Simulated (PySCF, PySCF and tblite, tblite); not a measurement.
# C₅H₆O₃: conformers and averaged spectra, part 2 of 2

PySCF and tblite. Atoms count from 0.

## (8) Couplings, conformer 2: B3LYP/6-31G*+pcJ-1

The job: settings as JSON, then the geometry in Å.

```
{"job": {"xc": "B3LYP", "basis": {"default": "6-31G*", "H": "pcJ-1"}, "nuclei": ["H", "F", "P", "Si", "B"], "kind": "j"}, "charge": 0, "multiplicity": 1}
C     -1.904943     0.223505     1.358856
C     -1.131454     0.146990     0.279751
C     -1.647091    -0.219583    -1.061252
O     -1.046388    -0.045078    -2.085181
O      0.201367     0.503391     0.326218
C      1.099232    -0.397222    -0.153316
C      2.445031     0.241832    -0.315315
O      0.819707    -1.540415    -0.374493
H     -2.955468     0.006010     1.299302
H     -1.508202     0.526320     2.311996
H     -2.664532    -0.649722    -1.036188
H      2.476679     0.715354    -1.295374
H      3.220778    -0.515951    -0.265621
H      2.594605     1.004096     0.443429
```

Log:

```text
coarse grid: 12408 points
cycle   1  E = -419.5659230604  dE =  1.469e+00  |g| = 1.208e+00  |ddm| = 3.683e+00
cycle   2  E = -418.5273843460  dE =  1.039e+00  |g| = 2.560e+00  |ddm| = 3.211e+00
cycle   3  E = -419.8324849091  dE = -1.305e+00  |g| = 3.358e-01  |ddm| = 2.552e+00
cycle   4  E = -419.8536225599  dE = -2.114e-02  |g| = 1.403e-01  |ddm| = 3.765e-01
cycle   5  E = -419.8570628509  dE = -3.440e-03  |g| = 3.556e-02  |ddm| = 1.111e-01
cycle   6  E = -419.8573494327  dE = -2.866e-04  |g| = 7.907e-03  |ddm| = 3.120e-02
cycle   7  E = -419.8573601125  dE = -1.068e-05  |g| = 3.746e-03  |ddm| = 7.238e-03
cycle   8  E = -419.8573625106  dE = -2.398e-06  |g| = 1.401e-03  |ddm| = 3.675e-03
final grid: 121896 points
cycle   9  E = -419.7892243573  dE = -2.871e-05  |g| = 6.528e-03  |ddm| = 2.304e-02
cycle  10  E = -419.7892099734  dE =  1.438e-05  |g| = 1.074e-02  |ddm| = 1.283e-02
cycle  11  E = -419.7892335970  dE = -2.362e-05  |g| = 2.305e-03  |ddm| = 8.733e-03
cycle  12  E = -419.7892346418  dE = -1.045e-06  |g| = 3.169e-04  |ddm| = 1.833e-03
cycle  13  E = -419.7892346584  dE = -1.662e-08  |g| = 1.272e-04  |ddm| = 3.324e-04
cycle  14  E = -419.7892346611  dE = -2.762e-09  |g| = 4.203e-05  |ddm| = 1.139e-04
cycle  15  E = -419.7892346615  dE = -3.758e-10  |g| = 1.406e-05  |ddm| = 3.959e-05
converged SCF energy = -419.7892346615

Indirect spin-spin couplings (Hz)
  i      j    bonds     total        FC       PSO       DSO        SD
  8 H    9 H    2     -3.712    -2.964     2.767    -3.515         -
  8 H   10 H    4      0.408    -0.137    -1.055     1.599         -
  8 H   11 H    6     -0.471    -0.115     0.688    -1.043         -
  8 H   13 H    6     -0.364    -0.027     0.629    -0.966         -
  9 H   10 H    4     -0.953    -0.388     1.045    -1.609         -
  9 H   11 H    6     -0.364    -0.078     0.599    -0.886         -
  9 H   12 H    6     -0.166     0.074     0.487    -0.728         -
 10 H   11 H    6     -0.224     0.148     0.696    -1.068         -
 10 H   12 H    6     -0.422    -0.034     0.803    -1.191         -
 10 H   13 H    6     -0.255     0.153     0.839    -1.246         -
 11 H   12 H    2    -17.168   -16.725     2.138    -2.581         -
 11 H   13 H    2    -18.228   -17.841     2.105    -2.492         -
 12 H   13 H    2    -11.182   -10.612     2.205    -2.775         -
```

Run time: 15 s. Hardware: 1 thread of AMD EPYC 7B13, shared host; peak memory 0.85 GiB.

Key values: HOMO -7.30 eV, LUMO -1.85 eV; dipole 2.99 D.

## (9) The ensemble: properties at mPW1PW91/pcSseg-1 in dimethylsulfoxide

The job: settings as JSON, then the geometry in Å.

```
{"job": {"study": "conf", "smiles": "C=C(C=O)OC(C)=O", "search": {"seed": 2794, "n_embed": 150, "ff_keep": 22, "window": 5.0, "nmax": 8, "temps": [100, 220, 298.15, 320, 350], "t_ref": 298.15, "order": 0.001, "w0": 100.0}, "level": {"nmr": {"xc": "mPW1PW91", "basis": "pcSseg-1", "solvent": "dimethylsulfoxide"}, "sp": {"xc": "B3LYP", "basis": "def2-SVP", "solvent": "dimethylsulfoxide"}, "j": {"xc": "B3LYP", "basis": {"default": "6-31G*", "H": "pcJ-1"}, "nuclei": ["H", "F", "P", "Si", "B"]}}, "kind": "conf"}, "charge": 0, "multiplicity": 1}
C     -1.904943     0.223505     1.358856
C     -1.131454     0.146990     0.279751
C     -1.647091    -0.219583    -1.061252
O     -1.046388    -0.045078    -2.085181
O      0.201367     0.503391     0.326218
C      1.099232    -0.397222    -0.153316
C      2.445031     0.241832    -0.315315
O      0.819707    -1.540415    -0.374493
H     -2.955468     0.006010     1.299302
H     -1.508202     0.526320     2.311996
H     -2.664532    -0.649722    -1.036188
H      2.476679     0.715354    -1.295374
H      3.220778    -0.515951    -0.265621
H      2.594605     1.004096     0.443429
```

Log:

```text
conformer  sym    E(xTB)   E(DFT)   G(298.15 K)  weight  dipole/D
    1     C1      0.000    1.460    1.144   0.1266    4.893
    2     C1      0.779    0.000    0.000   0.8734    3.994

mean shielding (ppm) by class
class atoms           100 K      220 K   298.15 K      320 K      350 K
  0 C  0             51.996     52.656     53.402     53.605      53.87
  1 C  1             24.003     24.139     24.292     24.334     24.389
  2 C  2             -9.569     -9.514     -9.453     -9.436     -9.414
  3 O  3           -288.769   -287.562   -286.197   -285.825    -285.34
  4 O  4              85.53      85.66     85.807     85.847     85.899
  5 C  5              6.957      6.904      6.843      6.827      6.806
  6 C  6            162.538    162.508    162.475    162.466    162.454
  7 O  7           -101.027   -100.649   -100.223   -100.106    -99.955
  8 H  8             25.148     25.149     25.149     25.149      25.15
  9 H  9             24.858     24.909     24.966     24.982     25.002
 10 H  10            22.169     22.172     22.175     22.176     22.177
 11 H  11,12,13      29.271     29.269     29.267     29.267     29.266
```

It took 78 s on 1 thread of AMD EPYC 7B13, shared host. This counts the runs that the step sums up.

The search (ETKDG and KDG, MMFF94s, GFN2-xTB) embedded 150 structures, kept 2 distinct ones after the force field and 2 after xTB; 2 were carried on (window 5.0 kcal/mol at the search's own energies). Energies: B3LYP/def2-SVP in dimethylsulfoxide with D3(BJ).

The conformers at 298 K:

```csv
no.,group,mirror pair,ΔE xTB,ΔE DFT,ΔG,weight (%),μ (D),O4–C1–C2–O3 (°),C0–C1–O4–C5 (°),C1–O4–C5–O7 (°),"A, B, C (GHz)"
1,C1,yes,0.00,1.46,1.14,12.7,4.89,173,134,-3,"4.18, 1.38, 1.13"
2,C1,yes,0.78,0.00,0.00,87.3,3.99,-11,128,-14,"3.21, 1.75, 1.38"
```

Energies in kcal/mol. ΔG holds xTB vibrations and rotation, symmetry numbers and mirror pairs.

Weights (%) by temperature:

```csv
no.,100 K,220 K,298 K,320 K,350 K
2,99.9,94.0,87.3,85.5,83.2
1,0.1,6.0,12.7,14.5,16.8
```

Other ways of weighting, at the same temperature:

```csv
scheme,2,1,mean μ (D)
DFT free energy,87,13,4.11
"DFT energy, symmetry counted",92,8,4.07
DFT energy alone,92,8,4.07
"xTB energy, symmetry counted",21,79,4.70
xTB free energy,14,86,4.77
lowest conformer only,100,0,3.99
equal weights,50,50,4.44
```

Shifts against references run at the same level (¹³C TMS 187.0, ¹H TMS 31.74 ppm of shielding), by class of atoms, at 298 K:

```csv
atoms,environment,no. 2,no. 1,average
C2,aldehyde carbonyl carbon,196.6,195.6,196.5
C5,ester carbonyl carbon,180.0,181.0,180.2
C1,alkene carbon bearing oxygen,163.0,160.7,162.7
C0,β carbon of a C=C–C=O unit,135.0,123.8,133.6
C6,methyl carbon α to a carbonyl,24.5,25.0,24.5
H10,hydrogen on an aldehyde carbonyl carbon,9.57,9.52,9.56
H9,hydrogen on a β carbon of a C=C–C=O unit,6.88,6.02,6.77
H8,hydrogen on a β carbon of a C=C–C=O unit,6.59,6.58,6.59
"H11, H12, H13",hydrogen on a methyl carbon α to a carbonyl,2.47,2.50,2.47
O3,aldehyde oxygen,-288.8 (σ),-268.3 (σ),-286.2 (σ)
O7,ester carbonyl oxygen,-101.0 (σ),-94.6 (σ),-100.2 (σ)
O4,ester alkoxy oxygen,85.5 (σ),87.7 (σ),85.8 (σ)
```

Couplings (Hz, B3LYP/6-31G*+pcJ-1; one pair named for each class), from conformers that hold 100 % of the weight:

```csv
pair,bonds,no. 2,no. 1,average
H11–H12,2,-15.5,-15.6,-15.5
H8–H9,2,-3.7,-2.8,-3.6
H9–H10,4,-0.9,1.9,-0.6
```

Effective distances for nuclear Overhauser effects, ⟨r⁻⁶⟩^(−1/6) over all pairs of two classes (Å): H8···H9 1.84; H8···H10 2.49; H9···H10 3.78.

## (10) Shieldings, conformer 1: PW91/pcSseg-1

The job: settings as JSON, then the geometry in Å.

```
{"job": {"xc": "PW91", "basis": "pcSseg-1", "kind": "nmr", "pop": false}, "charge": 0, "multiplicity": 1}
C     -1.913998    -0.917821     0.997669
C     -1.150911    -0.145537     0.228120
C     -1.693914     0.562883    -0.954094
O     -2.781459     0.353620    -1.417860
O      0.171507     0.093027     0.571150
C      1.124528    -0.014475    -0.383983
C      2.470682     0.323528     0.188234
O      0.898235    -0.350889    -1.511627
H     -2.951808    -1.044265     0.746281
H     -1.529164    -1.411168     1.872325
H     -1.021753     1.336476    -1.365758
H      2.705760    -0.371260     0.991130
H      2.447658     1.326786     0.606734
H      3.223957     0.258624    -0.590486
```

Log:

```text
coarse grid: 12408 points
cycle   1  E = -419.1955563851  dE =  1.325e+00  |g| = 1.291e+00  |ddm| = 3.478e+00
cycle   2  E = -417.2503341570  dE =  1.945e+00  |g| = 3.285e+00  |ddm| = 5.206e+00
cycle   3  E = -419.4143739094  dE = -2.164e+00  |g| = 6.564e-01  |ddm| = 4.679e+00
cycle   4  E = -419.4955826962  dE = -8.121e-02  |g| = 2.457e-01  |ddm| = 6.729e-01
cycle   5  E = -419.5035750010  dE = -7.992e-03  |g| = 1.102e-01  |ddm| = 1.842e-01
cycle   6  E = -419.5057491104  dE = -2.174e-03  |g| = 4.716e-02  |ddm| = 9.735e-02
cycle   7  E = -419.5061369468  dE = -3.878e-04  |g| = 1.373e-02  |ddm| = 4.215e-02
cycle   8  E = -419.5061750837  dE = -3.814e-05  |g| = 2.986e-03  |ddm| = 1.203e-02
cycle   9  E = -419.5061768803  dE = -1.797e-06  |g| = 1.066e-03  |ddm| = 2.980e-03
final grid: 121896 points
cycle  10  E = -419.6167736263  dE = -8.444e-06  |g| = 1.863e-02  |ddm| = 3.369e-02
cycle  11  E = -419.6163872755  dE =  3.864e-04  |g| = 4.714e-02  |ddm| = 4.632e-02
cycle  12  E = -419.6168304380  dE = -4.432e-04  |g| = 7.266e-03  |ddm| = 3.956e-02
cycle  13  E = -419.6168411198  dE = -1.068e-05  |g| = 1.150e-03  |ddm| = 6.335e-03
cycle  14  E = -419.6168413575  dE = -2.378e-07  |g| = 4.506e-04  |ddm| = 1.111e-03
cycle  15  E = -419.6168413894  dE = -3.189e-08  |g| = 2.321e-04  |ddm| = 4.942e-04
cycle  16  E = -419.6168414033  dE = -1.389e-08  |g| = 3.708e-05  |ddm| = 2.046e-04
cycle  17  E = -419.6168414037  dE = -3.801e-10  |g| = 1.251e-05  |ddm| = 4.469e-05
converged SCF energy = -419.6168414037

GIAO shielding tensors (ppm)
atom      isotropic    diamagn.    paramagn.     s11        s22        s33       span
  0 C       67.270     253.356    -186.086    -24.764     57.157    169.417    194.182
  1 C       20.644     257.224    -236.581    -79.786     53.330     88.387    168.173
  2 C       -5.465     247.978    -253.442    -91.588     -7.656     82.850    174.438
  3 O     -312.807     396.470    -709.277   -902.426   -400.021    364.026   1266.452
  4 O       68.184     406.357    -338.173    -81.418    118.089    167.880    249.298
  5 C        9.038     251.618    -242.580    -95.241     59.508     62.847    158.088
  6 C      158.561     249.860     -91.299    136.173    150.585    188.924     52.750
  7 O     -127.576     403.998    -531.574   -393.197   -235.569    246.038    639.235
  8 H       25.513      30.207      -4.694     23.492     24.852     28.195      4.703
  9 H       26.431      31.518      -5.087     24.140     25.566     29.588      5.448
 10 H       21.915      30.107      -8.191     19.849     21.109     24.789      4.940
 11 H       29.272      29.095       0.177     25.775     28.442     33.599      7.824
 12 H       29.223      29.311      -0.088     26.063     28.283     33.323      7.260
 13 H       29.741      27.732       2.009     26.105     28.205     34.912      8.807
```

It took 27 s on 1 thread of AMD EPYC 7B13, shared host; peak memory 0.69 GiB.

Key values: HOMO -6.14 eV, LUMO -3.03 eV; dipole 3.96 D.

## (11) Single-point energy, conformer 1: CAM-B3LYP/pcseg-1

The job, as its differences from that of step 10:

```diff
@@ -1,2 +1,2 @@
-{"job": {"xc": "PW91", "basis": "pcSseg-1", "kind": "nmr", "pop": false}, "charge": 0, "multiplicity": 1}
+{"job": {"xc": "CAM-B3LYP", "basis": "pcseg-1", "kind": "sp"}, "charge": 0, "multiplicity": 1}
 C     -1.913998    -0.917821     0.997669
```

Log:

```text
coarse grid: 12408 points
cycle   1  E = -419.1678819065  dE =  1.629e+00  |g| = 1.150e+00  |ddm| = 3.867e+00
cycle   2  E = -418.7306997382  dE =  4.372e-01  |g| = 1.958e+00  |ddm| = 2.720e+00
cycle   3  E = -419.4332356187  dE = -7.025e-01  |g| = 1.744e-01  |ddm| = 1.858e+00
cycle   4  E = -419.4375765157  dE = -4.341e-03  |g| = 9.275e-02  |ddm| = 1.839e-01
cycle   5  E = -419.4391008160  dE = -1.524e-03  |g| = 1.565e-02  |ddm| = 7.778e-02
cycle   6  E = -419.4391499308  dE = -4.911e-05  |g| = 7.075e-03  |ddm| = 2.111e-02
cycle   7  E = -419.4391602151  dE = -1.028e-05  |g| = 3.112e-03  |ddm| = 8.124e-03
cycle   8  E = -419.4391621993  dE = -1.984e-06  |g| = 9.379e-04  |ddm| = 4.711e-03
final grid: 121896 points
cycle   9  E = -419.5353254352  dE = -2.424e-05  |g| = 4.287e-03  |ddm| = 1.620e-02
cycle  10  E = -419.5353242767  dE =  1.159e-06  |g| = 5.210e-03  |ddm| = 7.098e-03
cycle  11  E = -419.5353296407  dE = -5.364e-06  |g| = 7.971e-04  |ddm| = 4.062e-03
cycle  12  E = -419.5353297553  dE = -1.147e-07  |g| = 2.126e-04  |ddm| = 6.983e-04
cycle  13  E = -419.5353297625  dE = -7.153e-09  |g| = 1.163e-04  |ddm| = 2.811e-04
cycle  14  E = -419.5353297654  dE = -2.905e-09  |g| = 1.524e-05  |ddm| = 1.086e-04
cycle  15  E = -419.5353297655  dE = -1.055e-10  |g| = 7.061e-06  |ddm| = 3.109e-05
converged SCF energy = -419.5353297655
```

Wall time 8.1 s (1 thread of AMD EPYC 7B13, shared host); peak memory 0.61 GiB.

Key values: HOMO -9.21 eV, LUMO -0.78 eV; dipole 4.15 D.

## (12) Shieldings, conformer 2: PW91/pcSseg-1

The job: settings as JSON, then the geometry in Å.

```
{"job": {"xc": "PW91", "basis": "pcSseg-1", "kind": "nmr", "pop": false}, "charge": 0, "multiplicity": 1}
C     -1.904943     0.223505     1.358856
C     -1.131454     0.146990     0.279751
C     -1.647091    -0.219583    -1.061252
O     -1.046388    -0.045078    -2.085181
O      0.201367     0.503391     0.326218
C      1.099232    -0.397222    -0.153316
C      2.445031     0.241832    -0.315315
O      0.819707    -1.540415    -0.374493
H     -2.955468     0.006010     1.299302
H     -1.508202     0.526320     2.311996
H     -2.664532    -0.649722    -1.036188
H      2.476679     0.715354    -1.295374
H      3.220778    -0.515951    -0.265621
H      2.594605     1.004096     0.443429
```

Log:

```text
coarse grid: 12408 points
cycle   1  E = -419.2004646924  dE =  1.327e+00  |g| = 1.281e+00  |ddm| = 3.494e+00
cycle   2  E = -417.1624894626  dE =  2.038e+00  |g| = 3.301e+00  |ddm| = 4.802e+00
cycle   3  E = -419.4024327833  dE = -2.240e+00  |g| = 6.714e-01  |ddm| = 4.355e+00
cycle   4  E = -419.4935931426  dE = -9.116e-02  |g| = 2.612e-01  |ddm| = 7.661e-01
cycle   5  E = -419.5040801639  dE = -1.049e-02  |g| = 1.188e-01  |ddm| = 2.509e-01
cycle   6  E = -419.5070314359  dE = -2.951e-03  |g| = 5.409e-02  |ddm| = 1.360e-01
cycle   7  E = -419.5077067561  dE = -6.753e-04  |g| = 1.767e-02  |ddm| = 4.956e-02
cycle   8  E = -419.5077593442  dE = -5.259e-05  |g| = 7.032e-03  |ddm| = 1.464e-02
cycle   9  E = -419.5077677176  dE = -8.373e-06  |g| = 2.324e-03  |ddm| = 6.309e-03
final grid: 121896 points
cycle  10  E = -419.6179839864  dE = -5.513e-06  |g| = 1.961e-02  |ddm| = 3.351e-02
cycle  11  E = -419.6175816928  dE =  4.023e-04  |g| = 4.828e-02  |ddm| = 4.545e-02
cycle  12  E = -419.6180436985  dE = -4.620e-04  |g| = 8.274e-03  |ddm| = 3.944e-02
cycle  13  E = -419.6180583074  dE = -1.461e-05  |g| = 1.405e-03  |ddm| = 7.347e-03
cycle  14  E = -419.6180586386  dE = -3.312e-07  |g| = 5.655e-04  |ddm| = 1.246e-03
cycle  15  E = -419.6180586933  dE = -5.472e-08  |g| = 2.732e-04  |ddm| = 6.093e-04
cycle  16  E = -419.6180587072  dE = -1.395e-08  |g| = 5.583e-05  |ddm| = 2.068e-04
cycle  17  E = -419.6180587077  dE = -4.187e-10  |g| = 2.955e-05  |ddm| = 5.614e-05
converged SCF energy = -419.6180587077

GIAO shielding tensors (ppm)
atom      isotropic    diamagn.    paramagn.     s11        s22        s33       span
  0 C       57.789     254.215    -196.425    -47.208     56.186    164.390    211.598
  1 C       16.758     257.952    -241.194    -81.732     40.553     91.454    173.185
  2 C       -6.157     245.572    -251.729    -91.996     -3.611     77.137    169.133
  3 O     -341.307     402.610    -743.917   -985.036   -404.036    365.151   1350.187
  4 O       63.269     406.531    -343.262    -64.077     68.254    185.631    249.707
  5 C       10.140     251.856    -241.717    -95.214     60.022     65.611    160.824
  6 C      159.112     250.442     -91.330    138.816    150.011    188.509     49.693
  7 O     -134.740     404.602    -539.343   -406.822   -245.096    247.697    654.519
  8 H       25.913      30.232      -4.319     22.883     26.064     28.792      5.909
  9 H       25.462      31.528      -6.066     21.995     25.181     29.211      7.216
 10 H       21.966      28.050      -6.084     20.454     21.536     23.909      3.455
 11 H       29.022      28.946       0.076     25.961     27.660     33.446      7.484
 12 H       29.774      27.893       1.881     26.442     28.017     34.863      8.421
 13 H       29.439      30.079      -0.640     25.483     29.188     33.646      8.163
```

It took 28 s on 1 thread of AMD EPYC 7B13, shared host; peak memory 0.66 GiB.

In short: HOMO -6.29 eV, LUMO -3.05 eV; dipole 3.03 D.

## (13) Single-point energy, conformer 2: CAM-B3LYP/pcseg-1

The job, as its differences from that of step 12:

```diff
@@ -1,2 +1,2 @@
-{"job": {"xc": "PW91", "basis": "pcSseg-1", "kind": "nmr", "pop": false}, "charge": 0, "multiplicity": 1}
+{"job": {"xc": "CAM-B3LYP", "basis": "pcseg-1", "kind": "sp"}, "charge": 0, "multiplicity": 1}
 C     -1.904943     0.223505     1.358856
```

Log:

```text
coarse grid: 12408 points
cycle   1  E = -419.1717540867  dE =  1.635e+00  |g| = 1.141e+00  |ddm| = 3.883e+00
cycle   2  E = -418.7556796796  dE =  4.161e-01  |g| = 1.924e+00  |ddm| = 2.562e+00
cycle   3  E = -419.4353026379  dE = -6.796e-01  |g| = 1.580e-01  |ddm| = 1.740e+00
cycle   4  E = -419.4388301334  dE = -3.527e-03  |g| = 9.025e-02  |ddm| = 1.728e-01
cycle   5  E = -419.4402717988  dE = -1.442e-03  |g| = 1.462e-02  |ddm| = 7.540e-02
cycle   6  E = -419.4403178323  dE = -4.603e-05  |g| = 6.227e-03  |ddm| = 2.068e-02
cycle   7  E = -419.4403263181  dE = -8.486e-06  |g| = 2.888e-03  |ddm| = 7.676e-03
final grid: 121896 points
cycle   8  E = -419.5362338503  dE = -2.090e-05  |g| = 6.465e-03  |ddm| = 1.683e-02
cycle   9  E = -419.5362230319  dE =  1.082e-05  |g| = 1.013e-02  |ddm| = 1.231e-02
cycle  10  E = -419.5362422321  dE = -1.920e-05  |g| = 7.602e-04  |ddm| = 8.061e-03
cycle  11  E = -419.5362423530  dE = -1.209e-07  |g| = 1.998e-04  |ddm| = 6.727e-04
cycle  12  E = -419.5362423606  dE = -7.531e-09  |g| = 1.114e-04  |ddm| = 2.518e-04
cycle  13  E = -419.5362423632  dE = -2.610e-09  |g| = 1.728e-05  |ddm| = 1.232e-04
cycle  14  E = -419.5362423633  dE = -8.208e-11  |g| = 1.240e-05  |ddm| = 2.999e-05
converged SCF energy = -419.5362423633
```

Wall time 7.7 s (1 thread of AMD EPYC 7B13, shared host); peak memory 0.61 GiB.

Key values: HOMO -9.36 eV, LUMO -0.79 eV; dipole 3.18 D.

## (14) The ensemble: properties at PW91/pcSseg-1

The job: settings as JSON, then the geometry in Å.

```
{"job": {"study": "conf", "smiles": "C=C(C=O)OC(C)=O", "search": {"seed": 2794, "n_embed": 150, "ff_keep": 22, "window": 5.0, "nmax": 8, "temps": [100, 220, 298.15, 320, 350], "t_ref": 298.15, "order": 0.001, "w0": 100.0}, "level": {"nmr": {"xc": "PW91", "basis": "pcSseg-1"}, "sp": {"xc": "CAM-B3LYP", "basis": "pcseg-1"}, "change": "PW91/pcSseg-1; energies CAM-B3LYP/pcseg-1", "top": 4}, "kind": "conf"}, "charge": 0, "multiplicity": 1}
C     -1.904943     0.223505     1.358856
C     -1.131454     0.146990     0.279751
C     -1.647091    -0.219583    -1.061252
O     -1.046388    -0.045078    -2.085181
O      0.201367     0.503391     0.326218
C      1.099232    -0.397222    -0.153316
C      2.445031     0.241832    -0.315315
O      0.819707    -1.540415    -0.374493
H     -2.955468     0.006010     1.299302
H     -1.508202     0.526320     2.311996
H     -2.664532    -0.649722    -1.036188
H      2.476679     0.715354    -1.295374
H      3.220778    -0.515951    -0.265621
H      2.594605     1.004096     0.443429
```

Log:

```text
conformer  sym    E(xTB)   E(DFT)   G(298.15 K)  weight  dipole/D
    1     C1      0.000    0.682    0.366   0.3502    4.148
    2     C1      0.779    0.000    0.000   0.6498    3.185

mean shielding (ppm) by class
class atoms           100 K      220 K   298.15 K      320 K      350 K
  0 C  0             58.391     60.397     61.109     61.251     61.416
  1 C  1             17.005     17.827     18.119     18.177     18.245
  2 C  2             -6.113     -5.967     -5.915     -5.904     -5.892
  3 O  3           -339.499   -333.468   -331.327   -330.902   -330.405
  4 O  4             63.581     64.621      64.99     65.063     65.149
  5 C  5              10.07      9.837      9.754      9.737      9.718
  6 C  6            159.077    158.961    158.919    158.911    158.901
  7 O  7           -134.286    -132.77   -132.232   -132.125     -132.0
  8 H  8             25.888     25.803     25.773     25.767      25.76
  9 H  9             25.524     25.729     25.802     25.816     25.833
 10 H  10            21.963     21.952     21.948     21.948     21.947
 11 H  11,12,13      29.412     29.412     29.412     29.412     29.412
```

Wall time 71 s (1 thread of AMD EPYC 7B13, shared host). This counts the runs that the step sums up.

Against the first level, at 298 K (shieldings, ppm; largest changes first):

```csv
atoms,mPW1PW91/pcSseg-1 in dimethylsulfoxide,PW91/pcSseg-1,change
O3,-286.2,-331.3,-45.1
O7,-100.2,-132.2,-32.0
O4,85.8,65.0,-20.8
C0,53.4,61.1,+7.7
C1,24.3,18.1,-6.2
C6,162.5,158.9,-3.6
C2,-9.5,-5.9,+3.5
C5,6.8,9.8,+2.9
H9,24.97,25.80,+0.84
H8,25.15,25.77,+0.62
```

Weights: from B3LYP/def2-SVP in dimethylsulfoxide energies 1: 13 %, 2: 87 %; from CAM-B3LYP/pcseg-1 energies 1: 35 %, 2: 65 % (with a dispersion term where the level has one and the same thermal terms, so they don't follow from the SCF energies alone). Times: 78 s and 71 s.

## (15) What came out

What follows sums up all 2 parts.

| quantity | value |
| --- | --- |
| conformers | 2; the first in weight is no. 2 (C1), 87 % at 298 K |
| root-mean-square dipole | 4.12 D |
| averaged ¹³C shifts (mPW1PW91/pcSseg-1 in dimethylsulfoxide) | 196.5, 180.2, 162.7, 133.6, 24.5 ppm |
| averaged ¹H shifts (mPW1PW91/pcSseg-1 in dimethylsulfoxide) | 9.56, 6.77, 6.59, 2.47 ppm |

In words: At 298 K conformer 2 holds 87 % of the ensemble (100 % at 100 K, 83 % at 350 K). xTB puts no. 1 lowest, DFT no. 2. Among conformers over 5 %, C0 differs by 11.2 ppm, while the average moves by 1.9 ppm from 100 to 350 K. Between mPW1PW91/pcSseg-1 in dimethylsulfoxide and PW91/pcSseg-1, O3 changes most, by 45.1 ppm of raw shielding; the energies behind both averages, dispersion terms included where typed, rank the same conformer first.
